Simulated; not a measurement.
# Er2C: the cost of one run

Computed with an electronic-structure code (DFT PBE, scalar-relativistic, plane waves, PAW; 4f electrons in the core of a trivalent norm-conserving potential, unless a step's input says otherwise).

## (1) Starting point

It takes space group Fm-3m (No. 225, cubic). Conventional cell: a = 6.775 Å, b = 6.775 Å, c = 6.775 Å, α = 90.00°, β = 90.00°, γ = 90.00°. Er (site symmetry -43m) has 4 C at 2.93 Å in its first shell of neighbours. Around C (site symmetry m-3m) lie 8 Er at 2.93 Å.

Coordinates:

```
Er C
1.0
     0.00000    3.38741    3.38741
     3.38741    0.00000    3.38741
     3.38741    3.38741    0.00000
Er C
2 1
Direct
  0.75000 0.75000 0.75000
  0.25000 0.25000 0.25000
  0.00000 0.00000 0.00000
```

Recipe of the guess: species swapped into a database cell of Sr2Ir (Fm-3m, No. 225), with Er on the Sr sites and C on the Ir sites. Lengths come from tabulated atomic sizes and are only a guess.

## (2) Probe: one point on a coarse mesh

Contents of input.yaml:

```yaml
crystal:
  lattice:
    - [0.0, 3.38741415, 3.38741415]
    - [3.38741415, 0.0, 3.38741415]
    - [3.38741415, 3.38741415, 0.0]
  atoms:
    - { symbol: Er, position: [0.75, 0.75, 0.75] }
    - { symbol: Er, position: [0.25, 0.25, 0.25] }
    - { symbol: C, position: [0.0, 0.0, 0.0] }
basis:
  ecutwfc: 770
kpoints:
  mp_grid: { grid: [4, 4, 4] }
hamiltonian:
  xc: pbe
  pseudopotentials:
    kind: paw
    paw: { Er: "pseudopotentials/pbe/nc/lanthanide_3plus/Er.nc.paw" }
scf:
  occupations: { method: gaussian, width: 0.1 }
  lower_state_search: "off"
output:
  forces: true
  stress: true
  eigenvalues: true
```

On the command line:

```console
dft run input.yaml --threads 1 --pin off --max-ram 2560MiB --backend cpu --events-out ev --progress --plain --runs-dir out
```

What time and memory should one allow on 1 thread of Arm Neoverse N1, shared host?

About 3.1 s, with a peak of 0.33 GiB.
